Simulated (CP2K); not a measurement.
# CH2BF2 (SMILES [CH2]B(F)F): AM1

Aim: the vertical electron affinity of CH2BF2 at AM1, from 2 runs. 

Program for the calculation: CP2K 2026.2.

7 further runs of the same task are left out: 1 that didn't finish, 6 set aside as unsound or not needed.

## 1. The structure to begin with

CH2BF2: 6 atoms, total charge 0, spin state doublet. SMILES: `[CH2]B(F)F`. Geometry: relaxed at GFN2-xTB.

Bond lengths: C1–B2 1.513 Å, B2–F3 1.327 Å, B2–F4 1.326 Å, C1–H5 1.075 Å, C1–H6 1.076 Å. Angles: C1–B2–F3 123.0°, C1–B2–F4 123.0°, F3–B2–F4 114.1°, B2–C1–H5 122.3°, B2–C1–H6 122.3°, H5–C1–H6 115.4°.

## 2. The energy at AM1

Input file molecule.pdb:

```
HETATM    1 C    MOL A   1      -0.430   0.633  -0.252  1.00  0.00           C
HETATM    2 B    MOL A   1       0.378  -0.556   0.221  1.00  0.00           B
HETATM    3 F    MOL A   1       0.368  -0.982   1.478  1.00  0.00           F
HETATM    4 F    MOL A   1       1.159  -1.264  -0.584  1.00  0.00           F
HETATM    5 H    MOL A   1      -0.414   0.970  -1.273  1.00  0.00           H
HETATM    6 H    MOL A   1      -1.061   1.199   0.410  1.00  0.00           H
END
```

Input file calc.inp:

```
&GLOBAL
  PROJECT_NAME calc
  RUN_TYPE ENERGY
  PRINT_LEVEL MEDIUM
&END GLOBAL
&FORCE_EVAL
  METHOD QS
  &DFT
    MULTIPLICITY 2
    UNRESTRICTED_KOHN_SHAM T
    &QS
      METHOD AM1
      EPS_DEFAULT 1.0E-10
      &SE
        &COULOMB
          CUTOFF [angstrom] 50
          RC_RANGE [angstrom] 0
        &END COULOMB
        &EXCHANGE
          CUTOFF [angstrom] 50
          RC_RANGE [angstrom] 0
        &END EXCHANGE
      &END SE
    &END QS
    &POISSON
      PERIODIC NONE
      POISSON_SOLVER ANALYTIC
    &END POISSON
    &SCF
      SCF_GUESS ATOMIC
      EPS_SCF 1.0E-07
      MAX_SCF 150
      ADDED_MOS 4
      &DIAGONALIZATION
        ALGORITHM STANDARD
      &END DIAGONALIZATION
      &MIXING
        METHOD DIRECT_P_MIXING
        ALPHA 0.4
      &END MIXING
    &END SCF
    &PRINT
      &MOMENTS
        PERIODIC F
        REFERENCE COM
        MAX_MOMENT 1
      &END MOMENTS
      &MO ON
        ENERGIES T
        OCCUPATION_NUMBERS T
        NDIGITS 6
        &EACH
          QS_SCF 0
        &END EACH
        ADD_LAST NUMERIC
      &END MO
      &HIRSHFELD OFF
      &END HIRSHFELD
    &END PRINT
  &END DFT
  &SUBSYS
    &CELL
      ABC 12.2 12.5 12.8
      PERIODIC NONE
    &END CELL
    &TOPOLOGY
      COORD_FILE_NAME molecule.pdb
      COORD_FILE_FORMAT PDB
      CONN_FILE_FORMAT OFF
      &CENTER_COORDINATES
      &END CENTER_COORDINATES
    &END TOPOLOGY
  &END SUBSYS
&END FORCE_EVAL
```

The run is started by

```sh
$ OMP_NUM_THREADS=1 cp2k.psmp -i calc.inp -o calc.out
```

What it wrote:

```text
CP2K| version string:                                       CP2K version 2026.2
 CP2K| Input file name                                                  calc.inp

 GLOBAL| Basis set file name                                           BASIS_SET
 GLOBAL| Potential file name                                           POTENTIAL
 GLOBAL| Coordinate file name                                       molecule.pdb
 GLOBAL| Method name                                                        CP2K
 GLOBAL| Project name                                                       calc
 GLOBAL| Run type                                                         ENERGY
 GLOBAL| FFT library                                                       FFTW3
 GLOBAL| Diagonalization library                                       ScaLAPACK
 GLOBAL| Global print level                                               MEDIUM
 GLOBAL| Total number of message passing processes                             1
 GLOBAL| Number of threads for this process                                    1
 GLOBAL| CPU model name            Intel(R) Xeon(R) Platinum 8375C CPU @ 2.90GHz

 CELL| Volume [angstrom^3]:                                          1952.000000
 CELL| Vector a [angstrom]:      12.200     0.000     0.000   |a| =    12.200000
 CELL| Vector b [angstrom]:       0.000    12.500     0.000   |b| =    12.500000
 CELL| Vector c [angstrom]:       0.000     0.000    12.800   |c| =    12.800000
 CELL| Angle (b,c), alpha [degree]:                                    90.000000
 CELL| Angle (a,c), beta  [degree]:                                    90.000000
 CELL| Angle (a,b), gamma [degree]:                                    90.000000
 CELL| Numerically orthorhombic:                                             YES
 CELL| Periodicity                                                          NONE

                                   2008 - 2015

 SEMIEMPIRICAL|                             Coulomb Integral cutoff/taper values
 SEMIEMPIRICAL| Cutoff [a.u.]                                             94.486
 SEMIEMPIRICAL| Taper  [a.u.]                                             94.486
 SEMIEMPIRICAL| Range  [a.u.]                                              0.000

 SEMIEMPIRICAL|                            Exchange Integral cutoff/taper values
 SEMIEMPIRICAL| Cutoff [a.u.]                                             94.486
 SEMIEMPIRICAL| Taper  [a.u.]                                             94.486
 SEMIEMPIRICAL| Range  [a.u.]                                              0.000

 ATOMIC KIND INFORMATION

  1. Atomic kind: C                                     Number of atoms:       1

     Orbital Basis Set                                             Carbon_STO-6G

       Number of orbital shell sets:                                           2
       Number of orbital shells:                                               2
       Number of primitive Cartesian functions:                               12
       Number of Cartesian basis functions:                                    4
       Number of spherical basis functions:                                    4
       Norm type:                                                              2

     AE Potential information for                                         Carbon
       Gaussian exponent of the core charge distribution:               3.373250
       Electronic configuration (s p d ...):                       2   2   0   0

  2. Atomic kind: B                                     Number of atoms:       1

     Orbital Basis Set                                              Boron_STO-6G

       Number of orbital shell sets:                                           2
       Number of orbital shells:                                               2
       Number of primitive Cartesian functions:                               12
       Number of Cartesian basis functions:                                    4
       Number of spherical basis functions:                                    4
       Norm type:                                                              2

     AE Potential information for                                          Boron
       Gaussian exponent of the core charge distribution:               2.974420
       Electronic configuration (s p d ...):                       2   1   0   0

  3. Atomic kind: F                                     Number of atoms:       2

     Orbital Basis Set                                           Fluorine_STO-6G

       Number of orbital shell sets:                                           2
       Number of orbital shells:                                               2
       Number of primitive Cartesian functions:                               12
       Number of Cartesian basis functions:                                    4
       Number of spherical basis functions:                                    4
       Norm type:                                                              2

     AE Potential information for                                       Fluorine
       Gaussian exponent of the core charge distribution:               3.858025
       Electronic configuration (s p d ...):                       2   5   0   0

  4. Atomic kind: H                                     Number of atoms:       2

     Orbital Basis Set                                           Hydrogen_STO-6G

       Number of orbital shell sets:                                           1
       Number of orbital shells:                                               1
       Number of primitive Cartesian functions:                                6
       Number of Cartesian basis functions:                                    1
       Number of spherical basis functions:                                    1
       Norm type:                                                              2

     AE Potential information for                                       Hydrogen
       Gaussian exponent of the core charge distribution:              12.500000
       Electronic configuration (s p d ...):                       1   0   0   0

 MOLECULE KIND INFORMATION

 All atoms are their own molecule, skipping detailed information

 TOTAL NUMBERS AND MAXIMUM NUMBERS

  Total number of            - Atomic kinds:                                   4
                             - Atoms:                                          6
                             - Shell sets:                                    10
                             - Shells:                                        10
                             - Primitive Cartesian functions:                 60
                             - Cartesian basis functions:                     18
                             - Spherical basis functions:                     18

  Maximum angular momentum of the orbital basis functions:                     1

 MODULE QUICKSTEP: ATOMIC COORDINATES IN ANGSTROM

   Atom Kind Element         X             Y             Z       Z(eff)     Mass
      1    1 C     6      5.621000      6.915500      6.045500   4.0000  12.0107
      2    2 B     5      6.429000      5.726500      6.518500   3.0000  10.8110
      3    3 F     9      6.419000      5.300500      7.775500   7.0000  18.9984
      4    3 F     9      7.210000      5.018500      5.713500   7.0000  18.9984
      5    4 H     1      5.637000      7.252500      5.024500   1.0000   1.0079
      6    4 H     1      4.990000      7.481500      6.707500   1.0000   1.0079

 SCF PARAMETERS         Density guess:                                    ATOMIC
                        --------------------------------------------------------
                        max_scf:                                             150
                        max_scf_history:                                       0
                        max_diis:                                              4
                        --------------------------------------------------------
                        eps_scf:                                        1.00E-07
                        eps_scf_history:                                0.00E+00
                        eps_diis:                                       1.00E-01
                        eps_eigval:                                     1.00E-05
                        --------------------------------------------------------
                        level_shift [a.u.]:                             0.000000
                        added MOs                                         4    4
                        --------------------------------------------------------
                        Mixing method:                           DIRECT_P_MIXING
                        --------------------------------------------------------
                        No outer SCF

 PW_GRID| Information for grid number                                          1
 PW_GRID| Cutoff [a.u.]                                                      1.0
 PW_GRID| spherical cutoff:                                                   NO
 PW_GRID|   Bounds   1             -6       5                Points:          12
 PW_GRID|   Bounds   2             -6       5                Points:          12
 PW_GRID|   Bounds   3             -6       5                Points:          12
 PW_GRID| Volume element (a.u.^3)   7.623         Volume (a.u.^3)     13172.7491
 PW_GRID| Grid span                                                    FULLSPACE

 POISSON| Solver                                                        ANALYTIC
 POISSON| Periodicity                                                       NONE

 Extrapolation method: initial_guess

 Spin 1

 Number of electrons:                                                         12
 Number of occupied orbitals:                                                 12
 Number of molecular orbitals:                                                16

 Spin 2

 Number of electrons:                                                         11
 Number of occupied orbitals:                                                 11
 Number of molecular orbitals:                                                15

 Number of orbital functions:                                                 18
 Number of independent orbital functions:                                     18

 SCF WAVEFUNCTION OPTIMIZATION

  Step     Update method      Time    Convergence         Total energy    Change
  ------------------------------------------------------------------------------
     1 P_Mix/Diag. 0.40E+00    0.0     0.38358479       -39.1599965547 -3.92E+01
     2 P_Mix/Diag. 0.40E+00    0.0     0.23296800       -40.8144416572 -1.65E+00
     3 P_Mix/Diag. 0.40E+00    0.0     0.14090041       -41.9814831042 -1.17E+00
     4 P_Mix/Diag. 0.40E+00    0.0     0.08514125       -42.7506640928 -7.69E-01
     5 DIIS/Diag.  0.85E-02    0.0     0.07083389       -43.2397691232 -4.89E-01
     6 DIIS/Diag.  0.16E-02    0.0     0.00572645       -44.0234802529 -7.84E-01
     7 DIIS/Diag.  0.16E-02    0.0     0.01224272       -44.0235151641 -3.49E-05
     8 DIIS/Diag.  0.46E-02    0.0     0.01087056       -44.0231226767  3.92E-04
     9 DIIS/Diag.  0.89E-03    0.0     0.00184117       -44.0235607013 -4.38E-04
    10 DIIS/Diag.  0.77E-04    0.0     0.00026370       -44.0235793299 -1.86E-05
    11 DIIS/Diag.  0.27E-04    0.0     0.00013564       -44.0235795358 -2.06E-07
    12 DIIS/Diag.  0.36E-05    0.0     0.00000967       -44.0235795780 -4.22E-08
    13 DIIS/Diag.  0.16E-05    0.0     0.00000634       -44.0235795788 -8.14E-10
    14 DIIS/Diag.  0.54E-06    0.0     0.00000128       -44.0235795791 -2.37E-10
    15 DIIS/Diag.  0.26E-06    0.0     0.00000052       -44.0235795791 -1.24E-11
    16 DIIS/Diag.  0.15E-06    0.0     0.00000034       -44.0235795791 -1.02E-12
    17 DIIS/Diag.  0.75E-07    0.0     0.00000007       -44.0235795791 -5.40E-13

  *** SCF run converged in    17 steps ***

  Core-core repulsion energy [eV]:                           1303.28505096675485
  Core Hamiltonian energy [eV]:                             -1979.75604514142310
  Two-electron integral energy [eV]:                        -1042.94305698320295
  Electronic energy [eV]:                                   -2501.22757363302435

  Total energy [eV]:                                        -1197.94252266626950

  Atomic reference energy [eV]:                              1191.35908715390292
  Heat of formation [kcal/mol]:                              -151.81764155963754

 MO| ALPHA EIGENVALUES AND OCCUPATION NUMBERS
 MO|
 MO|  Index      Eigenvalue [a.u.]        Eigenvalue [eV]             Occupation
 MO|      1              -1.859935             -50.611393               1.000000
 MO|      2              -1.811880             -49.303764               1.000000
 MO|      3              -1.092809             -29.736848               1.000000
 MO|      4              -0.778573             -21.186037               1.000000
 MO|      5              -0.645107             -17.554266               1.000000
 MO|      6              -0.624999             -17.007093               1.000000
 MO|      7              -0.620518             -16.885166               1.000000
 MO|      8              -0.536296             -14.593356               1.000000
 MO|      9              -0.528646             -14.385177               1.000000
 MO|     10              -0.521554             -14.192193               1.000000
 MO|     11              -0.478766             -13.027893               1.000000
 MO|     12              -0.393971             -10.720491               1.000000
 MO|     13               0.071815               1.954186               0.000000
 MO|     14               0.077395               2.106033               0.000000
 MO|     15               0.150704               4.100873               0.000000
 MO|     16               0.152773               4.157161               0.000000
 MO| Sum:                                                              12.000000
 MO| E(Fermi):           -0.393971 a.u.        -10.720491 eV
 MO| Band gap:            0.465786 a.u.         12.674677 eV

 MO| BETA EIGENVALUES AND OCCUPATION NUMBERS
 MO|
 MO|  Index      Eigenvalue [a.u.]        Eigenvalue [eV]             Occupation
 MO|      1              -1.858225             -50.564860               1.000000
 MO|      2              -1.810201             -49.258082               1.000000
 MO|      3              -1.034402             -28.147521               1.000000
 MO|      4              -0.772801             -21.028988               1.000000
 MO|      5              -0.644809             -17.546150               1.000000
 MO|      6              -0.619889             -16.868039               1.000000
 MO|      7              -0.613257             -16.687584               1.000000
 MO|      8              -0.529127             -14.398278               1.000000
 MO|      9              -0.526914             -14.338056               1.000000
 MO|     10              -0.512285             -13.939977               1.000000
 MO|     11              -0.469736             -12.782180               1.000000
 MO|     12              -0.015110              -0.411164               0.000000
 MO|     13               0.086753               2.360670               0.000000
 MO|     14               0.102709               2.794855               0.000000
 MO|     15               0.161348               4.390508               0.000000
 MO| Sum:                                                              11.000000
 MO| E(Fermi):           -0.469736 a.u.        -12.782180 eV
 MO| Band gap:            0.454626 a.u.         12.371016 eV

 POPULATION ANALYSIS

 # Atom  Element  Kind  Atomic population (alpha,beta)   Net charge  Spin moment
      1     C        1           2.693676     1.584890    -0.278566     1.108786
      2     B        2           1.309910     1.332292     0.357798    -0.022382
      3     F        3           3.587129     3.575636    -0.162765     0.011493
      4     F        3           3.586892     3.575326    -0.162217     0.011566
      5     H        4           0.411186     0.465909     0.122905    -0.054724
      6     H        4           0.411207     0.465947     0.122846    -0.054739
 # Total charge and spin        12.000000    11.000000     0.000000

 SE_DIPOLE| Dipole type                                             non-periodic
 SE_DIPOLE| Moment [a.u.]           0.33876734      -0.49802790       0.19965054
 SE_DIPOLE| Moment [Debye]          0.86106062      -1.26586054       0.50746101
 SE_DIPOLE| Derivative [a.u.]       0.00000000       0.00000000       0.00000000

 ENERGY| Total FORCE_EVAL ( QS ) energy [hartree]            -44.023579579089947

 MEMORY| Estimated peak process memory [MiB]                                 186

 -------------------------------------------------------------------------------
 ----                             MULTIGRID INFO                            ----
 -------------------------------------------------------------------------------
 total grid count     :          1806              cutoff [a.u.]            1.00

 -------------------------------------------------------------------------------
 -                                                                             -
 -                                T I M I N G                                  -
 -                                                                             -
 -------------------------------------------------------------------------------
 SUBROUTINE                       CALLS  ASD         SELF TIME        TOTAL TIME
                                MAXIMUM       AVERAGE  MAXIMUM  AVERAGE  MAXIMUM
 CP2K                                 1  1.0    0.006    0.006    0.091    0.091
 qs_energies                          1  2.0    0.000    0.000    0.076    0.076
 scf_env_do_scf                       1  3.0    0.000    0.000    0.073    0.073
 scf_env_do_scf_inner_loop           17  4.0    0.001    0.001    0.073    0.073
 qs_scf_new_mos                      17  5.0    0.000    0.000    0.057    0.057
 calculate_dm_sparse                 34  6.0    0.000    0.000    0.034    0.034
 cp_dbcsr_plus_fm_fm_t               34  7.0    0.000    0.000    0.034    0.034
 dbcsr_multiply_generic              34  8.0    0.001    0.001    0.025    0.025
 make_m2s                            68  9.0    0.001    0.001    0.014    0.014
 qs_ks_update_qs_env                 17  5.0    0.000    0.000    0.013    0.013
 rebuild_ks_matrix                   17  6.0    0.000    0.000    0.012    0.012
 build_se_fock_matrix                17  7.0    0.000    0.000    0.012    0.012
 build_fock_matrix_coulomb           17  8.0    0.002    0.002    0.010    0.010
 dbcsr_complete_redistribute        102  8.3    0.004    0.004    0.010    0.010
 eigensolver_simple                  34  6.0    0.001    0.001    0.009    0.009
 -------------------------------------------------------------------------------

 -------------------------------------------------------------------------------
```

Wall time 1.1 s (1 thread of Intel Xeon Platinum 8375C at 2.90GHz (Ice Lake), shared host); peak memory 0.18 GiB.

(Continued in part 2 of 2.)
